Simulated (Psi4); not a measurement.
# A workflow on GaH2O2F (SMILES [OH][Ga]([OH])[F]), part 2 of 3

Psi4 1.11. Earlier steps stand in the parts before.

**4. The doublet cation: a geometry optimisation at UB3LYP/def2-SVPD (density fitting) (run 3)**

calc.in

```
memory 1600 MB

molecule molecule1 {
  1 2
  O     -0.298823     1.370147    -0.578286
  Ga    -0.067800    -0.338212    -0.117047
  O      0.798422    -0.863838     1.343035
  F     -0.727368    -1.601740    -1.152417
  H     -0.789595     1.506414    -1.398184
  H      1.149436    -0.152381     1.892254
  units angstrom
  symmetry c1
}

set {
  basis def2-SVPD
  reference uks
  geom_maxiter 50
}

e_tot, wfn = opt('b3lyp', return_wfn=True)
print_variables()
```

Command:

```bash
$ psi4 calc.in calc.out -n 1
```

calc.out:

```text
Psi4 1.11 release

gradient() will perform analytic gradient computation.

   => Loading Basis Set <=

    Name: DEF2-SVPD
    Role: ORBITAL
    Keyword: BASIS

         ---------------------------------------------------------
                                   SCF
                              UKS Reference
                        1 Threads,   1525 MiB Core
         ---------------------------------------------------------

  ==> Geometry <==

    Molecular point group: c1
    Full point group: C1

    Geometry (in Angstrom), charge = 1, multiplicity = 2:

       Center              X                  Y                   Z               Mass
    ------------   -----------------  -----------------  -----------------  -----------------
         O           -0.215674230097     1.733299286849    -0.436961796030    15.994914619570
         GA           0.015348769903     0.024940286849     0.024277203970    68.925573500000
         O            0.881570769903    -0.500685713151     1.484359203970    15.994914619570
         F           -0.644219230097    -1.238587713151    -1.011092796030    18.998403162730
         H           -0.706446230097     1.869566286849    -1.256859796030     1.007825032230
         H            1.232584769903     0.210771286849     2.033578203970     1.007825032230

  Running in c1 symmetry.

  Rotational constants: A =      0.20018  B =      0.19324  C =      0.09833 [cm^-1]
  Rotational constants: A =   6001.26862  B =   5793.25392  C =   2947.71347 [MHz]
  Nuclear repulsion =  295.007925751218750

  Charge       = 1
  Multiplicity = 2
  Electrons    = 57
  Nalpha       = 29
  Nbeta        = 28

  ==> Algorithm <==

  SCF Algorithm Type is DF.
  DIIS enabled.
  MOM disabled.
  Fractional occupation disabled.
  Guess Type is SAD.
  Energy threshold   = 1.00e-08
  Density threshold  = 1.00e-08
  Integral threshold = 1.00e-12

  ==> Primary Basis <==

  Basis Set: DEF2-SVPD
    Blend: DEF2-SVPD
    Number of shells: 49
    Number of basis functions: 123
    Number of Cartesian functions: 133
    Spherical Harmonics?: true
    Max angular momentum: 2

  ==> DFT Potential <==

   => LibXC <=

    Version 7.1.2

   => Composite Functional: B3LYP <=

    B3LYP Hyb-GGA Exchange-Correlation Functional

    Deriv               =              1
    GGA                 =           TRUE
    Meta                =          FALSE

    Exchange Hybrid     =           TRUE
    MP2 Hybrid          =          FALSE

   => Exchange Functionals <=

    0.0800   Slater exchange
    0.7200         Becke 88

   => Exact (HF) Exchange <=

    0.2000               HF

   => Correlation Functionals <=

    0.1900   Vosko, Wilk & Nusair (VWN5_RPA)
    0.8100   Lee, Yang & Parr

   => LibXC Density Thresholds  <==

    XC_HYB_GGA_XC_B3LYP:  1.00E-15

   => Molecular Quadrature <=

    Radial Scheme          =       TREUTLER
    Pruning Scheme         =           NONE
    Nuclear Scheme         =       TREUTLER

    Blocking Scheme        =         OCTREE
    BS radius alpha        =              1
    Pruning alpha          =              1
    Radial Points          =             75
    Spherical Points       =            302
    Total Points           =         131728
    Total Blocks           =           1049
    Max Points             =            256
    Max Functions          =            121
    Weights Tolerance      =       1.00E-15

   => Loading Basis Set <=

    Name: (DEF2-SVPD AUX)
    Role: JKFIT
    Keyword: DF_BASIS_SCF

  ==> Integral Setup <==

  DFHelper Memory: AOs need 0.065 GiB; user supplied 0.746 GiB.
  SCF_SUBTYPE=INCORE selected. In-core MEM_DF algorithm will be used.
  Using in-core AOs.

  ==> MemDFJK: Density-Fitted J/K Matrices <==

    J tasked:                   Yes
    K tasked:                   Yes
    wK tasked:                   No
    Memory [MiB]:               764
    Algorithm:                 Core
    Schwarz Cutoff:           1E-12
    Mask sparsity (%):       0.9783
    Fitting Condition:        1E-10

   => Auxiliary Basis Set <=

  Basis Set: (DEF2-SVPD AUX)
    Blend: DEF2-UNIVERSAL-JKFIT
    Number of shells: 147
    Number of basis functions: 533
    Number of Cartesian functions: 690
    Spherical Harmonics?: true
    Max angular momentum: 5

  Cached 100.0% of DFT collocation blocks in 0.371 [GiB].

  Minimum eigenvalue in the overlap matrix is 3.4080485217E-04.
  Reciprocal condition number of the overlap matrix is 4.9041258438E-05.
    Using symmetric orthogonalization.

  ==> Pre-Iterations <==

  SCF Guess: Superposition of Atomic Densities via on-the-fly atomic UHF (no occupation information).

   -------------------------
    Irrep   Nso     Nmo
   -------------------------
     A        123     123
   -------------------------
    Total     123     123
   -------------------------

  ==> Iterations <==

                           Total Energy        Delta E     RMS |[F,P]|

[... 8 lines left out ...]
   @DF-UKS iter   8: -2175.64605362048951   -2.27409e-03   1.98211e-04 ADIIS/DIIS
[... 21 lines left out ...]
   @S   Observed:                5.000000000E-01
[... 206 lines left out ...]
	                                 ==> Convergence Check <==
[... 159 lines left out ...]
   @DF-UKS iter   8: -2175.65162388966610   -2.16178e-08   1.11788e-06 DIIS
[... 31 lines left out ...]
    Nuclear Repulsion Energy =            292.1108415249958625
[... 134 lines left out ...]
	  Convergence Criteria     1.00e-06 *    3.00e-04 *             o    1.20e-03 *             o
[... 116 lines left out ...]
   @DF-UKS iter  11: -2175.65253755419053   -7.91260e-11   1.32964e-08 DIIS
[... 31 lines left out ...]
    Empirical Dispersion Energy =           0.0000000000000000
[... 243 lines left out ...]
   @DF-UKS iter   1: -2175.65380122869465   -1.32867e-02   2.04332e-04 ADIIS/DIIS
[... 21 lines left out ...]
   @S^2 Expected:                7.500000000E-01
[... 46 lines left out ...]
 Dipole Y            :         -2.0928213            3.7266710            1.6338498
[... 220 lines left out ...]
   @DF-UKS iter   5: -2175.65454776949173   -5.12965e-06   2.36162e-05 DIIS
[... 22 lines left out ...]
    Final Occupation by Irrep:
[... 138 lines left out ...]
	Measures of convergence in internal coordinates in au.
[... 127 lines left out ...]
   @DF-UKS iter   9: -2175.65474827228127   -1.26934e-08   2.51437e-07 DIIS
[... 31 lines left out ...]
    Two-Electron Energy =                1214.0952514040052392
[... 242 lines left out ...]
                           Total Energy        Delta E     RMS |[F,P]|
[... 14 lines left out ...]
  Energy and wave function converged.
[... 31 lines left out ...]
    Total Energy =                      -2175.6549948824322200
[... 226 lines left out ...]
   @DF-UKS iter   3: -2175.65505093504498   -6.14568e-03   7.14346e-05 DIIS
[... 21 lines left out ...]
   @S   Observed:                5.000000000E-01
[... 138 lines left out ...]
	                                 ==> Convergence Check <==
[... 128 lines left out ...]
   @DF-UKS iter   8: -2175.65545809744526   -1.16609e-07   2.56209e-06 DIIS
[... 31 lines left out ...]
    Nuclear Repulsion Energy =            291.6418664458943226
[... 134 lines left out ...]
	  Convergence Criteria     1.00e-06 *    3.00e-04 *             o    1.20e-03 *             o
[... 122 lines left out ...]
   @DF-UKS iter  11: -2175.65526981944231   -2.62025e-09   3.17335e-07 DIIS
[... 31 lines left out ...]
    Nuclear Repulsion Energy =            290.6204976051257631
[... 149 lines left out ...]
   @DF-UKS iter   1: -2175.65609967899627    1.32839e-02   1.04686e-04 ADIIS/DIIS
[... 21 lines left out ...]
   @Spin Contamination Metric:   3.744879403E-03
[... 46 lines left out ...]
 Dipole X            :         -1.4540629            1.9039342            0.4498713
[... 220 lines left out ...]
   @DF-UKS iter   4: -2175.65677730505104   -3.00533e-06   1.41010e-05 DIIS
[... 22 lines left out ...]
    Final Occupation by Irrep:
[... 138 lines left out ...]
	Measures of convergence in internal coordinates in au.
[... 110 lines left out ...]
   @DF-UKS iter   9: -2175.65687996610131   -1.57661e-09   9.29364e-08 DIIS
[... 31 lines left out ...]
    DFT Exchange-Correlation Energy =     -83.0953806593151967
[... 226 lines left out ...]
   @DF-UKS iter   0: -2175.65765301729698   -2.17566e+03   7.24249e-04
[... 21 lines left out ...]
   @Spin Contamination Metric:   4.867120688E-03
[... 46 lines left out ...]
 Dipole X            :         -1.3001942            1.8051482            0.5049540
[... 214 lines left out ...]
   @DF-UKS iter   4: -2175.65690898309367   -1.60445e-07   2.22483e-06 DIIS
[... 28 lines left out ...]
  @DF-UKS Final Energy: -2175.65690901873631
[... 136 lines left out ...]
	   Step    Total Energy     Delta E     Max Force     RMS Force      Max Disp      RMS Disp
[... 106 lines left out ...]
   @DF-UKS iter  10: -2175.65691081969408   -1.54614e-11   1.06459e-08 DIIS
[... 31 lines left out ...]
    Empirical Dispersion Energy =           0.0000000000000000
[... 226 lines left out ...]
   @DF-UKS iter   1: -2175.65691042130084    2.61072e-04   2.79415e-06 DIIS
[... 21 lines left out ...]
   @S^2 Observed:                7.549459559E-01
[... 83 lines left out ...]
 Dipole Z            :         -2.0502161            2.8149880            0.7647719
[... 26 lines left out ...]
  Nuclear repulsion =  289.865842855079336

   => Molecular Quadrature <=

    Radial Scheme          =       TREUTLER
    Pruning Scheme         =           NONE
    Nuclear Scheme         =       TREUTLER

    Blocking Scheme        =         OCTREE
    BS radius alpha        =              1
    Pruning alpha          =              1
    Radial Points          =             75
    Spherical Points       =            302
    Total Points           =         131790
    Total Blocks           =           1038
    Max Points             =            256
    Max Functions          =            121
    Weights Tolerance      =       1.00E-15

  -Total Gradient:
     Atom            X                  Y                   Z
    ------   -----------------  -----------------  -----------------
       1       -0.000026196861    -0.000042115499    -0.000044402432
       2        0.000015672880    -0.000025289734     0.000029024027
       3        0.000037636371     0.000034097555     0.000065810280
       4        0.000041468074    -0.000043289094     0.000068303428
       5        0.000002136934    -0.000026759123     0.000007078530
       6        0.000025408994     0.000052425920     0.000035577222

	total time  =          4 seconds =       0.07 minutes

    			-----------------------------------------

    			 OPTKING 3.0: for geometry optimizations

    			        with contributions from

    			-----------------------------------------

	                            ===> Fragment 1 <==

	 Z (Atomic Numbers)          Masses                          Geom
	       8.000000            15.994915         -0.04224483  3.34325757 -0.22287069
	      31.000000            68.925573         -0.16224844  0.04913634 -0.27100046
	       8.000000            15.994915          1.76964574 -0.50054307  2.95450886
	       9.000000            18.998403         -0.94781698 -2.85766501 -1.43968072
	       1.000000             1.007825         -0.80965514  4.36450432 -1.54309728
	       1.000000             1.007825          2.35798532  1.02864031  3.86312065

	 - Coordinate -           - BOHR/RAD -       - ANG/DEG -
	 R(1,2)           =         3.296658           1.744516
	 R(1,5)           =         1.837080           0.972141
	 R(2,3)           =         3.799773           2.010753
[... 10 lines of this table left out ...]
	 D(4,2,3,6)       =         3.142759         180.066836

	        --- Internal Coordinate Step in ANG or DEG, aJ/ANG or AJ/DEG ---
	-------------------------------------------------------------------------------
	           Coordinate      Previous         Force          Change          New
	           ----------      --------        ------          ------        ------
	               R(1,2)       1.74452        0.00003        0.00007       1.74459
	               R(1,5)       0.97214        0.00011        0.00002       0.97216
	               R(2,3)       2.01075       -0.00030       -0.00024       2.01051
[... 10 lines of this table left out ...]
	           D(4,2,3,6)     180.06684        0.00000        0.00876     180.07560
	-------------------------------------------------------------------------------

	                                 ==> Convergence Check <==

	Measures of convergence in internal coordinates in au.

	Criteria marked as inactive (o), active & met (*), and active & unmet ( ).

	----------------------------------------------------------------------------------------------
	   Step    Total Energy     Delta E     Max Force     RMS Force      Max Disp      RMS Disp
	----------------------------------------------------------------------------------------------
	  Convergence Criteria     1.00e-06 *    3.00e-04 *             o    1.20e-03 *             o
	----------------------------------------------------------------------------------------------
	    18   -2175.65691049    3.33e-07 *    5.52e-05 *    1.95e-05 o    5.33e-04 *    2.19e-04 o  ~
	----------------------------------------------------------------------------------------------

Next Geometry in Ang
	Fragment 1 (Ang)

	    O  -0.0222581244   1.7693040041  -0.1177494904
	   Ga  -0.0857655162   0.0260605827  -0.1432444462
	    O   0.9364767165  -0.2649522762   1.5633598756
	    F  -0.5015700163  -1.5120732478  -0.7618310662
	    H  -0.4284824920   2.3093149259  -0.8166552132
	    H   1.2476203546   0.5443656044   2.0440910104

    Final optimized geometry and variables:
    Molecular point group: c1
    Full point group: C1

    Geometry (in Angstrom), charge = 1, multiplicity = 2:

    O           -0.022355000492     1.769175716427    -0.117938089955
    GA          -0.085858177846     0.026001828904    -0.143407267742
    O            0.936456195581    -0.264875986487     1.563458757874
    F           -0.501563145061    -1.512211199417    -0.761846229150
    H           -0.428451046401     2.309596221574    -0.816571913349
    H            1.247792096323     0.544333012035     2.044275412295

  Variable Map:
  ----------------------------------------------------------------------------
  "CURRENT ENERGY"              =>   -2175.656910486293
  "CURRENT REFERENCE ENERGY"    =>   -2175.656910486293
  "DD SOLVATION ENERGY"         =>       0.000000000000
  "DFT FUNCTIONAL TOTAL ENERGY" =>   -2175.656910486293
  "DFT TOTAL ENERGY"            =>   -2175.656910486293
  "DFT VV10 ENERGY"             =>       0.000000000000
  "DFT XC ENERGY"               =>     -83.097670250960
  "GRID ELECTRONS ALPHA"        =>      28.999986253015
  "GRID ELECTRONS BETA"         =>      27.999981469729
  "GRID ELECTRONS TOTAL"        =>      56.999967722744
  "NUCLEAR REPULSION ENERGY"    =>     289.865842855079
  "ONE-ELECTRON ENERGY"         =>   -3593.824476082285
  "OPTIMIZATION ITERATIONS"     =>      18.000000000000
  "PCM POLARIZATION ENERGY"     =>       0.000000000000
  "PE ENERGY"                   =>       0.000000000000
  "SCF ITERATION ENERGY"        =>   -2175.656910486293
  "SCF ITERATIONS"              =>      11.000000000000
  "SCF TOTAL ENERGY"            =>   -2175.656910486293
  "TWO-ELECTRON ENERGY"         =>    1211.399392991872
  "XC GRID RADIAL POINTS"       =>      75.000000000000
  "XC GRID SPHERICAL POINTS"    =>     302.000000000000
  "XC GRID TOTAL POINTS"        =>  131790.000000000000

  Array Variable Map:
  ----------------------------------------------------------------------------
  "CURRENT DIPOLE"              =>       0.498284103409 ... 0.764771910412 1 by 3
  "CURRENT GRADIENT"            =>      -0.000026196861 ... 0.000035577222 6 by 3
  "DFT TOTAL GRADIENT"          =>      -0.000026196861 ... 0.000035577222 6 by 3
  "SCF DIPOLE"                  =>       0.498284103409 ... 0.764771910412 1 by 3
  "SCF TOTAL ENERGIES"          =>   -2175.657171492958 ... -2175.656910486293 1 by 12
  "SCF TOTAL GRADIENT"          =>      -0.000026196861 ... 0.000035577222 6 by 3

    Psi4 run time: 0:06:40.28

[set-up sections that repeat, and orbital energies of the middle runs, are left out above]
```

The script printed:

```text
Optimizer: Optimization complete!
```

It took 6.7 min on 1 thread of AMD EPYC 7R43 (Zen 3), shared host; peak memory 0.73 GiB.

Step by step:

```
step  energy from the first frame kept (eV)  largest force (eV/Å)
   0                                 0.0000                2.8120
   1                                -0.1451                0.6950
   2                                -0.1699                0.3073
   3                                -0.2116                0.1615
   4                                -0.2247                0.2708
   5                                -0.2301                0.2848
   6                                -0.2368                0.2421
   7                                -0.2393                0.2103
   8                                -0.2494                0.1946
   9                                -0.2443                1.1670
  10                                -0.2822                0.3392
  11                                -0.2770                0.5301
  12                                -0.2854                0.2182
  13                                -0.2881                0.1181
  14                                -0.2887                0.0554
  15                                -0.2889                0.0177
  16                                -0.2889                0.0081
  17                                -0.2889                0.0047
```

After the run. Bond lengths: O1–Ga2 1.745 Å, Ga2–O3 2.011 Å, Ga2–F4 1.709 Å, O1–H5 0.972 Å, O3–H6 0.991 Å. Angles: O1–Ga2–O3 96.5°, O1–Ga2–F4 156.0°, O3–Ga2–F4 107.5°, Ga2–O1–H5 122.0°, Ga2–O3–H6 117.0°.

**5. The doublet anion: the energy at UB3LYP/def2-SVPD (density fitting) (run 4)**

calc.dat

```
memory 1600 mb

molecule {
  -1 2
  O     -0.56469363     2.58920258    -1.09280216
  Ga    -0.12812343    -0.63912805    -0.22118677
  O      1.50879891    -1.63241724     2.53796833
  F     -1.37452631    -3.02684992    -2.17775251
  H     -1.49211830     2.84670989    -2.64218483
  H      2.17211924    -0.28795836     3.57584182
  units au
  symmetry c1
}

set globals {
  reference uks
}

result = energy("b3lyp/def2-SVPD")
print_variables()
```

Command:

```bash
$ psi4 -n 1 calc.dat calc.out
```

calc.out, cut to the lines that bear on the results:

```text
[...]
  Running in c1 symmetry.
[...]
  Nuclear repulsion =  295.007925894173695
[...]
  Multiplicity = 2
[...]
  Nalpha       = 30
  Nbeta        = 29
[...]
    Number of basis functions: 123
[...]
   @DF-UKS iter   1: -2174.08159043362684   -1.73159e+00   2.19571e-02 ADIIS/DIIS
[...]
   @DF-UKS iter  12: -2176.09225117388996   -3.35031e-08   2.34230e-07 DIIS
[...]
   @S^2 Observed:                7.507796025E-01
[...]
  @DF-UKS Final Energy: -2176.09225117388996
   => Energetics <=
    Nuclear Repulsion Energy =            295.0079258941736953
    One-Electron Energy =               -3631.1042291650137486
    Two-Electron Energy =                1243.5668817460398259
    DFT Exchange-Correlation Energy =     -83.5628296490898350
    Empirical Dispersion Energy =           0.0000000000000000
    VV10 Nonlocal Energy =                  0.0000000000000000
    Total Energy =                      -2176.0922511738904177
[...]
```

Wall time 16 s (1 thread of AMD EPYC 7R43 (Zen 3), shared host); peak memory 0.66 GiB.

(Continued in part 3 of 3.)
